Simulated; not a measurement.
**Cr⁺ in [Ne] 3s2 3p5 3d5 4d1: an all-electron calculation**

Aim: the levels, the sizes of the orbitals and the parts of the energy of the chromium ion Cr+.

The numbers are computed with a radial shooting solver on a logarithmic mesh, Libxc functionals (scalar-relativistic Kohn-Sham, BLYP, spin-polarised, spherical densities, finite nucleus; open shells are filled with parallel spins first), except any that are marked as measured or tabulated.

## 1. The system

* element: chromium (Z = 24)
* charge: +1
* electrons: 23
* configuration: [Ne] 3s2 3p5 3d5 4d1
* nuclear rms radius: 3.6452 fm

The outer shells:

Cr⁺
```
[Ne] core
3s [↑↓]
3p [↑↓][↑↓][↑ ]
3d [↑ ][↑ ][↑ ][↑ ][↑ ]
4d [↑ ][  ][  ][  ][  ]
```

In the logs a row gives level, spin channel, occupation and eigenvalue; Etot, Ekin, Encl (electron-nucleus), Eh (Hartree) and Exc are energies, all in hartree; err is the last residual, it the number of iterations.

## 2. The run

Input:

```text
Z 24
configuration [Ne] 3s2 3p5 3d5 4d1 4s0 4p0
relativity scalar-relativistic
functional b88,lyp
spin polarised
nucleus finite rms 3.6452 fm
c 137.035999084
```

What it wrote:

```text
1s      1   1.0000        -216.92045803
2s      1   1.0000         -25.17473357
2p      1   3.0000         -21.27621838
3s      1   1.0000          -3.40190372
3p      1   3.0000          -2.34686076
3d      1   5.0000          -0.73067865
4d      1   1.0000          -0.15209842
4s      1   0.0000          -0.53218278
4p      1   0.0000          -0.34808243
1s      2   1.0000        -216.90553288
2s      2   1.0000         -25.09171981
2p      2   3.0000         -21.20391066
3s      2   1.0000          -3.16058173
3p      2   2.0000          -2.11492956
3d      2   0.0000          -0.53932340
4d      2   0.0000          -0.10580740
4s      2   0.0000          -0.48500825
4p      2   0.0000          -0.30773200
Etot -1048.8950335204145
Ekin 1059.6386420035021
Encl -2489.8212838319623
Eh 429.97368036125584
Exc -48.68607205321014
err 2.7236981881165792e-09
it 23
```

## 3. Orbitals and density

From the orbitals of this run (lengths in bohr):

| level | occupation | energy (eV) | <r> | outermost maximum (interpolated) | 90 % within | nodes |
| --- | --- | --- | --- | --- | --- | --- |
| 1s up | 1 | -5902.7 | 0.06355 | 0.0416 | 0.113 | 0 |
| 1s down | 1 | -5902.3 | 0.06354 | 0.0416 | 0.113 | 0 |
| 2s up | 1 | -685.04 | 0.2933 | 0.243 | 0.455 | 1 |
| 2s down | 1 | -682.78 | 0.2927 | 0.243 | 0.454 | 1 |
| 2p up | 3 | -578.96 | 0.2599 | 0.197 | 0.427 | 0 |
| 2p down | 3 | -576.99 | 0.2593 | 0.197 | 0.425 | 0 |
| 3s up | 1 | -92.571 | 0.8936 | 0.774 | 1.34 | 2 |
| 3s down | 1 | -86.004 | 0.9014 | 0.776 | 1.35 | 2 |
| 3p up | 3 | -63.861 | 0.9489 | 0.793 | 1.46 | 1 |
| 3p down | 2 | -57.550 | 0.9641 | 0.796 | 1.49 | 1 |
| 3d up | 5 | -19.883 | 1.189 | 0.807 | 2.03 | 0 |
| 3d down | 0 | -14.676 | 1.327 | 0.831 | 2.34 | 0 |
| 4s up | 0 | -14.481 | 2.725 | 2.34 | 4.05 | 3 |
| 4p up | 0 | -9.472 | 3.370 | 2.81 | 5.08 | 2 |
| 4d up | 1 | -4.139 | 5.601 | 4.95 | 8.31 | 1 |

Radial density 4πr²ρ:

| r (bohr) | 4πr²ρ (e/bohr) |
| --- | --- |
| 0.00210 | 0.5149 |
| 0.00323 | 1.142 |
| 0.00497 | 2.458 |
| 0.00766 | 5.057 |
| 0.0118 | 9.708 |
| 0.0182 | 16.76 |
| 0.0280 | 24.65 |
| 0.0431 | 28.72 |
| 0.0664 | 25.39 |
| 0.102 | 21.83 |
| 0.158 | 28.13 |
| 0.245 | 29.44 |
| 0.377 | 15.00 |
| 0.581 | 11.21 |
| 0.894 | 12.34 |
| 1.38 | 5.266 |
| 2.12 | 1.014 |
| 3.27 | 0.2151 |
| 5.04 | 0.2160 |
| 7.76 | 0.08950 |
| 11.9 | 0.005416 |

Radial Coulomb (F) and exchange (G) integrals, eV:

| integral | shells | value |
| --- | --- | --- |
| F0 | 4d, 4d | 4.376 |
| F2 | 4d, 4d | 2.316 |
| F4 | 4d, 4d | 1.538 |
| F0 | 4d, 3d | 5.834 |
| F2 | 4d, 3d | 0.790 |
| F4 | 4d, 3d | 0.323 |
| G0 | 4d, 3d | 0.331 |
| G2 | 4d, 3d | 0.314 |
| G4 | 4d, 3d | 0.222 |
| F0 | 4d, 3p | 5.912 |

X-ray form factor f at sin θ/λ (1/Å): 0.05: 22.20, 0.15: 19.52, 0.25: 16.49, 0.4: 12.27, 0.6: 8.81, 1: 6.15, 1.5: 4.19.

## 4. Results

```
                        quantity                   value
                    total energy     -1048.89503 hartree
exchange-correlation share of it                  4.64 %
                            −T/E                  1.0102
          highest occupied level        4d up, -4.139 eV
    most extended occupied level  4d up, <r> = 5.60 bohr
 radius at density 0.001 e/bohr³               4.03 bohr
    maxima of the radial density                       4
```

What this shows: 4 principal shells are occupied and 4 maxima appear in the radial density. −T/E is 1.010: with relativity the kinetic term as defined here no longer equals −E. This is not the tabulated ground configuration, so its levels and sizes aren't those of the ground state, and no measured value stands beside it.

Run time: the run behind this took 0.19 s (wall time) on one thread (processor not recorded).
